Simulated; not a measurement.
# BaOs2: one candidate of a structure search, part 4 of 4

Aim: relax a trial structure of BaOs2 and see where it ends.

DFT PBE, scalar-relativistic, plane waves, PAW.

## Step 6: Relaxation on the finer mesh

The end of the coarse run is made exact in the group found at a tolerance of 0.06 Å and reduced to its primitive cell.

input.yaml

```yaml
crystal:
  lattice:
    - [4.0755182405, 0.0, 0.0]
    - [-2.0377591203, 3.5295023299, 0.0]
    - [0.0, 0.0, 11.8404350851]
  atoms:
    - { symbol: Ba, position: [0.3333333333, 0.6666666667, 0.75] }
    - { symbol: Ba, position: [0.6666666667, 0.3333333333, 0.25] }
    - { symbol: Os, position: [0.6666666667, 0.3333333333, 0.9817516433] }
    - { symbol: Os, position: [0.3333333333, 0.6666666667, 0.0182483567] }
    - { symbol: Os, position: [0.3333333333, 0.6666666667, 0.4817516433] }
    - { symbol: Os, position: [0.6666666667, 0.3333333333, 0.5182483567] }
basis:
  ecutwfc: 420
kpoints:
  mp_grid: { grid: [12, 12, 4] }
hamiltonian:
  xc: pbe
scf:
  occupations: { method: gaussian, width: 0.1 }
output:
  forces: true
  stress: true
  eigenvalues: true
relax:
  adjacent_minimum: "off"
  f_tol: 0.01
  max_steps: 80
  cell: { stress_tol: 0.05 }
```

On the command line:

```bash
dft run input.yaml --threads 1 --pin off --max-ram 2560MiB --backend cpu --events-out ev --progress --plain --runs-dir out
```

What it wrote:

```text
Warning: RAYON_NUM_THREADS=1 ignored (pool sized by the plan → 1); use --threads N
Engine: dft, x86_64-unknown-linux-gnu
Pseudopotentials: kind: paw
Pseudopotential: Ba, paw, valence charge 10, recommended cutoff 420 eV (normal), Ba.paw
Pseudopotential: Os, paw, valence charge 16, recommended cutoff 420 eV (normal), Os.paw
Functional definition: PBE
  parameter kappa = 0.804
  parameter beta = 0.06672455060314922
  exchange = pbe_x(kappa = kappa, mu = beta*pi^2/3)
  correlation = pbe_c(beta = beta)
Crystal: 6 atoms, lattice volume = 170.319 Å³
Basis set: ecut = 420 eV, 3315 PW (Γ), exchange–correlation on 60×60×160 points (8 copies of the dense FFT grid, shifted against one another)
Bands: 51, of which v1, the nominal top of the filled ones, is band 42 counted from 1 (41 counted from 0)
Symmetry: 24 space group operations
Space group: P63/mmc (ITA 194), of the structure as read, at distance tolerance 5.5e-5 Å
k-points: 57 of 576
Non-local potential: Ba, projectors of the file, l = 0: 3, l = 1: 2, l = 2: 2, l = 3: 2
Non-local potential: Os, projectors of the file, l = 0: 3, l = 1: 2, l = 2: 2, l = 3: 1
PAW form: soft (Blöchl's): semilocal exchange-correlation on the pseudo side does not see the compensation charge
PAW one-centre angular grid: Ba, 194 points (default); XC on 64 Gauss nodes
PAW one-centre angular grid: Os, 590 points (default); XC on 64 Gauss nodes
Initial density: superposition of atomic densities (neutral atoms: chi_scale 0, normalization atom), corrected by the library's trained network
Initial wavefunctions: pseudopotential atomic-orbital guess
Functional: x = pbe(κ = 0.804, μ = 0.2195149727645171), c = pbe(β = 0.06672455060314922)
SCF iter   1: F=—  HF=-57433.823251 eV  |F-HF|=—  |Δ(HF+E_count)|=         —  Δρ=4.74e-3  dr2=2.46e-2  ethr=1.77e-3  ⟨swp⟩=6.4  Hψ=11270  notcnv=0
preconditioner: auto → Kerker (q_TF=auto, 2.425 Å⁻¹)  [metal: Δε(μ)=0.034 eV  Ē_g=6.952 eV  σ=0.100 eV  W_gap=0.19  n_scr=50 (ndim 8)  ℏωp=19.7 eV  f_vac=0.009  D(μ)=4.15/eV (n_scr^D=36)]
SCF iter   2: F=—  HF=-57433.824014 eV  |F-HF|=—  |Δ(HF+E_count)|=   7.63e-4  Δρ=2.73e-3  dr2=1.09e-2  ethr=2.93e-5  ⟨swp⟩=2.0  Hψ=4586  notcnv=0
SCF iter   3: F=—  HF=-57433.824303 eV  |F-HF|=—  |Δ(HF+E_count)|=   2.89e-4  Δρ=5.19e-4  dr2=1.56e-3  ethr=1.30e-5  ⟨swp⟩=2.0  Hψ=3687  notcnv=0
SCF iter   4: F=—  HF=-57433.824196 eV  |F-HF|=—  |Δ(HF+E_count)|=   1.07e-4  Δρ=2.55e-4  dr2=3.49e-4  ethr=1.85e-6  ⟨swp⟩=1.9  Hψ=3878  notcnv=0
SCF iter   5: F=—  HF=-57433.824157 eV  |F-HF|=—  |Δ(HF+E_count)|=   3.92e-5  Δρ=5.75e-5  dr2=7.28e-6  ethr=4.16e-7  ⟨swp⟩=2.0  Hψ=4776  notcnv=0
SCF iter   6: F=—  HF=-57433.824174 eV  |F-HF|=—  |Δ(HF+E_count)|=   1.77e-5  Δρ=1.35e-5  dr2=4.31e-7  ethr=8.66e-9  ⟨swp⟩=2.0  Hψ=4788  notcnv=0
SCF iter   7: F=-57433.824174 eV  HF=-57433.824174 eV  |F-HF|=5.75e-9  |Δ(HF+E_count)|=   1.76e-7  Δρ=3.02e-6  dr2=2.46e-8  ethr=1.19e-10  ⟨swp⟩=9.8  Hψ=13455  notcnv=0
SCF 1 converged in 7 iterations: F = -57433.824174 eV  dr2 = 2.46e-8
relax step   1: F+E_penalty+E_count = -57433.82417445 eV  Δ(F+E_penalty+E_count) = +0.000e0 eV  max|allowed force component| = 2.192e-1 eV/Å  Δτ_max = 0.0000 Å  P = -0.099 GPa  Ω = 170.319 Å³  (7 SCF iters, dr2 threshold 1.00e-7 eV, accepted)
Crystal: 6 atoms, lattice volume = 169.005 Å³
Basis set: ecut = 420 eV, 3291 PW (Γ), exchange–correlation on 60×60×160 points (8 copies of the dense FFT grid, shifted against one another)
Initial density: handed on by an earlier stage of this run
Initial wavefunctions: those handed on with the density
iter 1 solved again at ethr=1.36e-5 eV; its pass at ethr=3.10e-3 eV (dr2=1.15e-2 eV) is discarded
SCF iter   1: F=—  HF=-57433.828617 eV  |F-HF|=—  |Δ(HF+E_count)|=         —  Δρ=3.77e-3  dr2=1.13e-2  ethr=1.36e-5  ⟨swp⟩=1.3  Hψ=12042  notcnv=0
preconditioner: auto → Kerker (q_TF=auto, 2.428 Å⁻¹)  [metal: Δε(μ)=0.030 eV  Ē_g=6.938 eV  σ=0.100 eV  W_gap=0.16  n_scr=50 (ndim 8)  ℏωp=19.8 eV  f_vac=0.008  D(μ)=4.64/eV (n_scr^D=38)]
SCF iter   2: F=—  HF=-57433.826696 eV  |F-HF|=—  |Δ(HF+E_count)|=   1.92e-3  Δρ=2.10e-3  dr2=3.83e-3  ethr=1.35e-5  ⟨swp⟩=1.3  Hψ=2935  notcnv=0
SCF iter   3: F=—  HF=-57433.825937 eV  |F-HF|=—  |Δ(HF+E_count)|=   7.59e-4  Δρ=2.46e-4  dr2=1.97e-4  ethr=4.56e-6  ⟨swp⟩=2.1  Hψ=5198  notcnv=0
SCF iter   4: F=—  HF=-57433.825936 eV  |F-HF|=—  |Δ(HF+E_count)|=   1.23e-6  Δρ=6.87e-5  dr2=1.72e-5  ethr=2.34e-7  ⟨swp⟩=2.6  Hψ=5008  notcnv=0
SCF iter   5: F=—  HF=-57433.825937 eV  |F-HF|=—  |Δ(HF+E_count)|=   9.91e-7  Δρ=2.80e-5  dr2=2.35e-6  ethr=2.04e-8  ⟨swp⟩=2.5  Hψ=4984  notcnv=0
SCF iter   6: F=-57433.825938 eV  HF=-57433.825938 eV  |F-HF|=5.00e-8  |Δ(HF+E_count)|=   6.37e-7  Δρ=7.63e-6  dr2=1.47e-7  ethr=7.14e-10  ⟨swp⟩=6.5  Hψ=12849  notcnv=0
SCF 2 converged in 6 iterations: F = -57433.825938 eV  dr2 = 1.47e-7
relax step   2: F+E_penalty+E_count = -57433.82593779 eV  Δ(F+E_penalty+E_count) = -1.763e-3 eV  max|allowed force component| = 2.170e-1 eV/Å  Δτ_max = 0.0253 Å  P = -0.157 GPa  Ω = 169.005 Å³  energy of the carried Pulay correction = +2.120e-4 eV  (6 SCF iters, dr2 threshold 6.00e-7 eV, accepted)
Crystal: 6 atoms, lattice volume = 169.244 Å³
iter 1 solved again at ethr=3.08e-6 eV; its pass at ethr=3.10e-3 eV (dr2=2.59e-3 eV) is discarded
SCF iter   1: F=—  HF=-57433.831600 eV  |F-HF|=—  |Δ(HF+E_count)|=         —  Δρ=1.83e-3  dr2=2.86e-3  ethr=3.08e-6  ⟨swp⟩=2.0  Hψ=10444  notcnv=0
preconditioner: auto → Kerker (q_TF=auto, 2.428 Å⁻¹)  [metal: Δε(μ)=0.035 eV  Ē_g=6.948 eV  σ=0.100 eV  W_gap=0.19  n_scr=50 (ndim 8)  ℏωp=19.8 eV  f_vac=0.009  D(μ)=4.50/eV (n_scr^D=38)]
SCF iter   2: F=—  HF=-57433.831142 eV  |F-HF|=—  |Δ(HF+E_count)|=   4.58e-4  Δρ=1.01e-3  dr2=9.46e-4  ethr=3.08e-6  ⟨swp⟩=1.0  Hψ=2907  notcnv=0
SCF iter   3: F=—  HF=-57433.830951 eV  |F-HF|=—  |Δ(HF+E_count)|=   1.92e-4  Δρ=1.21e-4  dr2=4.63e-5  ethr=1.13e-6  ⟨swp⟩=2.1  Hψ=5224  notcnv=0
SCF iter   4: F=—  HF=-57433.830967 eV  |F-HF|=—  |Δ(HF+E_count)|=   1.70e-5  Δρ=3.64e-5  dr2=5.02e-6  ethr=5.51e-8  ⟨swp⟩=2.2  Hψ=5087  notcnv=0
iter 5 did not close the SCF: its close was put off for the readings that it lacked (scf_convergence_deferred on its scf_iter line)
SCF iter   5: F=-57433.830968 eV  HF=-57433.830968 eV  |F-HF|=3.37e-8  |Δ(HF+E_count)|=   3.64e-8  Δρ=1.31e-5  dr2=5.47e-7  ethr=5.98e-9  ⟨swp⟩=2.2  Hψ=4936  notcnv=0
SCF iter   6: F=-57433.830968 eV  HF=-57433.830968 eV  |F-HF|=4.32e-9  |Δ(HF+E_count)|=   1.09e-7  Δρ=3.36e-6  dr2=3.35e-8  ethr=6.52e-10  ⟨swp⟩=4.0  Hψ=11124  notcnv=0
SCF 3 converged in 6 iterations: F = -57433.830968 eV  dr2 = 3.35e-8
relax step   3: F+E_penalty+E_count = -57433.83096764 eV  Δ(F+E_penalty+E_count) = -5.030e-3 eV  max|allowed force component| = 1.928e-3 eV/Å  Δτ_max = 0.0117 Å  P = +0.017 GPa  Ω = 169.244 Å³  energy of the carried Pulay correction = +1.734e-4 eV  (6 SCF iters, dr2 threshold 6.00e-7 eV, accepted)
Initial wavefunctions: pseudopotential atomic-orbital guess (no wavefunctions were taken with the density)
iter 1 solved again at ethr=1.60e-7 eV; its pass at ethr=3.10e-3 eV (dr2=1.35e-4 eV) is discarded
SCF iter   1: F=—  HF=-57433.830777 eV  |F-HF|=—  |Δ(HF+E_count)|=         —  Δρ=1.19e-5  dr2=6.62e-8  ethr=1.60e-7  ⟨swp⟩=4.0  Hψ=20102  notcnv=0
eigensolver tolerance schedule: the retry pair's looser diagonalisation over-reported the residual by 2032.57 of it (diagonalisation noise at 0.12 of the residual, at the tolerance the schedule requests for it); recorded, not acted on — ethr = c·dr2/N_el stays at c = 1.0e-1
preconditioner: auto → Kerker (q_TF=auto, 2.428 Å⁻¹)  [metal: Δε(μ)=0.033 eV  Ē_g=6.947 eV  σ=0.100 eV  W_gap=0.18  n_scr=50 (ndim 8)  ℏωp=19.8 eV  f_vac=0.009  D(μ)=4.52/eV (n_scr^D=38)]
SCF iter   2: F=—  HF=-57433.830800 eV  |F-HF|=—  |Δ(HF+E_count)|=   2.33e-5  Δρ=6.26e-6  dr2=2.75e-8  ethr=7.88e-11  ⟨swp⟩=3.2  Hψ=6038  notcnv=0
SCF iter   3: F=—  HF=-57433.830800 eV  |F-HF|=—  |Δ(HF+E_count)|=   6.05e-9  Δρ=1.10e-6  dr2=4.12e-9  ethr=3.28e-11  ⟨swp⟩=2.1  Hψ=5289  notcnv=0
SCF iter   4: F=—  HF=-57433.830800 eV  |F-HF|=—  |Δ(HF+E_count)|=   1.08e-9  Δρ=4.97e-7  dr2=4.05e-10  ethr=4.91e-12  ⟨swp⟩=2.1  Hψ=5023  notcnv=0
SCF iter   5: F=—  HF=-57433.830800 eV  |F-HF|=—  |Δ(HF+E_count)|=  9.46e-11  Δρ=1.79e-7  dr2=1.06e-10  ethr=1.00e-12  ⟨swp⟩=1.9  Hψ=3850  notcnv=0
SCF iter   6: F=-57433.830800 eV  HF=-57433.830800 eV  |F-HF|=1.46e-11  |Δ(HF+E_count)|=  3.64e-11  Δρ=7.41e-8  dr2=2.38e-11  ethr=1.00e-12  ⟨swp⟩=4.7  Hψ=10774  notcnv=0
SCF 4 converged in 6 iterations: F = -57433.830800 eV  dr2 = 2.38e-11
relax step   4: F+E_penalty+E_count = -57433.83080018 eV  Δ(F+E_penalty+E_count) = +1.675e-4 eV  max|allowed force component| = 1.927e-3 eV/Å  Δτ_max = 0.0000 Å  P = +0.018 GPa  Ω = 169.244 Å³  stress off target by 3.55e-2 GPa  SCF on the basis re-selected at this cell (its energy is not comparable with the rows above)  (6 SCF iters)
basis re-selected at this cell: Δ(F+E_penalty+E_count) = +1.675e-4 eV, ΔP = +0.001 GPa vs the last step (what re-selecting the basis moved, of the pressure what is left beyond the Pulay correction that the steps carried, after the strain that the cell walked since its last selection, with what the two solves' SCF thresholds leave and, on support functions, any second-order correction that the steps lacked; it is no measure of the basis error at this ecutwfc). This SCF's stress stands 3.55e-2 GPa from its target on what of the cell is left free (relax.cell.stress_tol is 5.00e-2 GPa) and its largest allowed force component is 1.93e-3 eV/Å (relax.f_tol is 1.00e-2 eV/Å): within both
SCF converged after 6 iterations
Free energy (F): -57433.830800 eV
Harris-Foulkes:  -57433.830800 eV  (|F-HF|=1.46e-11)
Internal energy: -57433.808185 eV  (E = F + TS)
E sigma→0 (E₀):  -57433.819492 eV
Entropy (-TS):   -0.022616 eV (-3.769 meV/atom)
Fermi energy:    12.179749 eV
--- Per-component energies (eV) ---
  E_band       = -1114.364850
  E_kinetic    = 2577.014919
  E_local      = -8863.567139  (includes V_loc(G=0)·N_el)
  E_nonlocal   = 113.371706
  E_hartree    = 3683.687657
  E_xc         = -1396.113350
  E_vxc        = -1398.073006  (∫ρ·V_xc dr)
  E_paw        = -46499.678426  (= ΣΔE_a)
  E_vpaw       = -910.486622  (= ΣTr[D̂ρ^β])
  E_aug_tail   = -0.000292  (compensation charges beyond the density's cutoff)
  E_ewald      = -7048.523260
  E_smearing   = -0.022616  (= −TS)
  E_closure    = 0.000000  (closes the sum)
  Σ components = -57433.830800   (vs F -57433.830800, Δ=0.00e0)
--- Forces (eV/Å), atoms counted from 1 ---
  atom   1  Ba    -0.00000000    -0.00000000     0.00000000
  atom   2  Ba    -0.00000000     0.00000000     0.00000000
  atom   3  Os    -0.00000000    -0.00000000     0.00192654
  atom   4  Os     0.00000000    -0.00000000    -0.00192654
  atom   5  Os     0.00000000    -0.00000000     0.00192654
  atom   6  Os    -0.00000000    -0.00000000    -0.00192654
  max |Σ_I F_I| component: 1.16e-16 eV/Å
--- Stress (GPa, compression-positive) ---
        0.008830       0.000000       0.000000
        0.000000       0.008830       0.000000
        0.000000       0.000000       0.035479
  P = ⅓ Tr σ = 0.0177 GPa (0.177 kbar)
--- Band table (eV; the first three rows and the last of 57) ---
  k-point 0: bands = ["-73.7887", "-73.7887", "-73.5592", "-73.5592", "-33.7676", "-33.7676", "-33.7676", "-33.7676", "-33.0545", "-33.0544", "-32.8621", "-32.8620", "-32.6718", "-32.6718", "-32.6717", "-32.6717", "-15.4456", "-15.4406", "-0.8872", "-0.7318", "-0.3757", "-0.3757", "-0.3674", "-0.3674", "5.6675", "6.1859", "8.5903", "8.5903", "8.7229", "8.7229", "9.2812", "9.4744", "9.4744", "9.5048", "9.5048", "10.4173", "10.5109", "10.7226", "11.2240", "11.2240", "11.2919", "11.2919", "11.5283", "12.3552", "13.0049", "13.0049", "13.2137", "13.2137", "13.4730", "15.3093", "15.4642"]
  k-point 1: bands = ["-73.7887", "-73.7887", "-73.5592", "-73.5592", "-33.7676", "-33.7676", "-33.7676", "-33.7676", "-33.0545", "-33.0544", "-32.8621", "-32.8620", "-32.6718", "-32.6718", "-32.6717", "-32.6717", "-15.4448", "-15.4413", "-0.8653", "-0.7555", "-0.3745", "-0.3745", "-0.3687", "-0.3687", "5.7426", "6.1094", "8.6086", "8.6086", "8.7022", "8.7022", "9.3481", "9.4799", "9.4799", "9.5012", "9.5012", "9.9500", "10.6370", "11.2336", "11.2336", "11.2716", "11.2815", "11.2815", "11.2820", "12.3775", "13.0340", "13.0340", "13.1814", "13.1814", "13.6177", "14.9369", "15.4810"]
  k-point 2: bands = ["-73.7887", "-73.7887", "-73.5592", "-73.5592", "-33.7676", "-33.7676", "-33.7676", "-33.7676", "-33.0544", "-33.0544", "-32.8621", "-32.8621", "-32.6717", "-32.6717", "-32.6717", "-32.6717", "-15.4431", "-15.4431", "-0.8113", "-0.8113", "-0.3716", "-0.3716", "-0.3716", "-0.3716", "5.9253", "5.9253", "8.6542", "8.6542", "8.6542", "8.6542", "9.4915", "9.4915", "9.4915", "9.4915", "9.5621", "9.5621", "10.8959", "10.8959", "11.2572", "11.2572", "11.2572", "11.2572", "11.9691", "11.9691", "13.1061", "13.1061", "13.1061", "13.1061", "14.2072", "14.2072", "15.5259"]
  k-point 56: bands = ["-73.6746", "-73.6746", "-73.6746", "-73.6746", "-33.9060", "-33.9060", "-33.3249", "-33.3249", "-33.3249", "-33.3249", "-32.8574", "-32.8574", "-32.8574", "-32.8574", "-32.5203", "-32.5203", "-15.3431", "-15.3431", "-0.9775", "-0.9775", "-0.9586", "-0.9586", "-0.6124", "-0.6124", "7.0824", "7.0824", "8.3631", "8.3631", "8.4614", "8.4614", "8.5871", "8.5871", "9.2771", "9.2771", "10.0409", "10.0409", "10.8248", "10.8248", "11.2573", "11.2573", "12.3476", "12.3476", "13.2536", "13.2536", "13.6377", "13.6377", "13.8395", "13.8395", "14.5559", "14.5559", "15.1155"]
--- Relaxed structure (3 steps of the walk, 3 accepted, 1 SCFs on fresh bases) ---
  F+E_penalty+E_count = -57433.83080018 eV   max|allowed force component| = 1.927e-3 eV/Å   (the final SCF, on the basis selected at the relaxed cell)
  cell:  # Å, volume = 169.2436 Å³
    - [4.0723323996760845, 2.88450381940777e-11, 0.0]
    - [-2.0361661998630227, 3.5267433107595103, 0.0]
    - [0.0, 0.0, 11.784063596839571]
  atoms:
    - { symbol: Ba, position: [0.3333333333333333, 0.6666666666666666, 0.7499999999999999] }
    - { symbol: Ba, position: [0.6666666666666665, 0.33333333333333337, 0.24999999999999997] }
    - { symbol: Os, position: [0.6666666666666665, 0.33333333333333337, 0.9806056919130827] }
    - { symbol: Os, position: [0.3333333333333333, 0.6666666666666666, 0.019394308086917052] }
    - { symbol: Os, position: [0.3333333333333333, 0.6666666666666666, 0.48060569191308294] }
    - { symbol: Os, position: [0.6666666666666665, 0.33333333333333337, 0.519394308086917] }
```

It took 3.7 min on 1 thread of Intel Xeon at 2.50GHz (Skylake/Cascade Lake), shared host; peak memory 0.68 GiB.

The steps of the relaxation:

```
step  energy from step 1 (eV/cell)  largest force component (eV/Å)  pressure (GPa)  volume (Å³)
   1                        0.0000                          0.2192           -0.10       170.32
   2                       -0.0018                          0.2170           -0.16       169.00
   3                       -0.0068                          0.0019            0.02       169.24
   4                       -0.0066                          0.0019            0.02       169.24
```

Step 1 is the start. Step 4 repeats the geometry before it on a plane-wave basis chosen anew for that cell, so its energy need not be comparable with the rows above.

|  | before | after | change |
| --- | --- | --- | --- |
| a (Å) | 4.076 | 4.072 | -0.1 % |
| b (Å) | 4.076 | 4.072 | -0.1 % |
| c (Å) | 11.840 | 11.784 | -0.5 % |
| volume (Å³/atom) | 28.39 | 28.21 | -0.6 % |
| shortest distance (Å) | 2.392 | 2.395 | +0.1 % |
| space group (0.01 Å) | P6_3/mmc | P6_3/mmc | same |

Forces and stress were held to the start's 24 operations: a distortion of lower symmetry was not tested.

## Step 7: Changing settings: occupations.method cold, occupations.width 0.05

input.yaml

```yaml
crystal:
  lattice:
    - [4.0723323997, 0.0, 0.0]
    - [-2.0361661999, 3.5267433108, 0.0]
    - [0.0, 0.0, 11.7840635968]
  atoms:
    - { symbol: Ba, position: [0.3333333333, 0.6666666667, 0.75] }
    - { symbol: Ba, position: [0.6666666667, 0.3333333333, 0.25] }
    - { symbol: Os, position: [0.6666666667, 0.3333333333, 0.9806056919] }
    - { symbol: Os, position: [0.3333333333, 0.6666666667, 0.0193943081] }
    - { symbol: Os, position: [0.3333333333, 0.6666666667, 0.4806056919] }
    - { symbol: Os, position: [0.6666666667, 0.3333333333, 0.5193943081] }
basis:
  ecutwfc: 420
kpoints:
  mp_grid: { grid: [12, 12, 4] }
hamiltonian:
  xc: pbe
scf:
  occupations: { method: cold, width: 0.05 }
output:
  forces: true
  eigenvalues: true
  stress: true
```

On the command line:

```bash
dft run input.yaml --threads 1 --pin off --max-ram 2560MiB --backend cpu --events-out ev --progress --plain --runs-dir out
```

What it wrote, cut to the lines that bear on the results:

```text
Warning: RAYON_NUM_THREADS=1 ignored (pool sized by the plan → 1); use --threads N
[...]
[... 4 set-up lines as earlier in the session ...]
[...]
Crystal: 6 atoms, lattice volume = 169.244 Å³
[...]
  atom   3  Os    -0.00000000     0.00000000     0.02534708
  atom   4  Os     0.00000000    -0.00000000    -0.02534708
  atom   5  Os     0.00000000    -0.00000000     0.02534708
  atom   6  Os    -0.00000000     0.00000000    -0.02534708
[...]
--- Stress (GPa, compression-positive) ---
       -0.011586       0.000000       0.000000
        0.000000      -0.011586       0.000000
        0.000000       0.000000       0.056620
  P = ⅓ Tr σ = 0.0111 GPa (0.111 kbar)
--- Band table (eV; the first three rows and the last of 57) ---
[...]
```

Run time: 46 s. Hardware: 1 thread of Intel Xeon at 2.50GHz (Skylake/Cascade Lake), shared host; peak memory 0.65 GiB.

| run | ending | energy change | pressure (GPa) | gap (eV) | force (eV/Å) | cycles | time |
| --- | --- | --- | --- | --- | --- | --- | --- |
| step 6 | converged | 0 | 0.0 | 0.00 | 0.00 | - | 3.7 min |
| variant | converged | +0.1 meV/atom (σ→0) | 0.0 | 0.00 | 0.03 | 7 | 46 s |

Changing the smearing moves the energy by +0.1 meV/atom (σ→0 values), and the largest force goes from 0.00 to 0.03 eV/Å.

## Step 8: Results

What follows sums up all 4 parts. Changes of volume or cell count from the first structure of part 1.

```
                              quantity                                                                        value
symmetry at the end (tolerance 0.05 Å)                                               space group P6_3/mmc (No. 194)
                     conventional cell  a = 4.072 Å, b = 4.072 Å, c = 11.784 Å, α = 90.00°, β = 90.00°, γ = 120.00°
                                volume                                                                28.21 Å³/atom
              energy over the elements                                                                +0.57 eV/atom
                       gap on the mesh                                                                 none (metal)
```

In words: The space group P6_3/mmc (No. 194) is kept, and the volume per atom shrinks by 7.4 % from the first guess. The formation energy is positive, so the separate elements lie lower. No finished test with a distortion of lower symmetry is shown, so the end may be a saddle point. Spin-orbit coupling is left out for Os. Other magnetic orders were not searched.
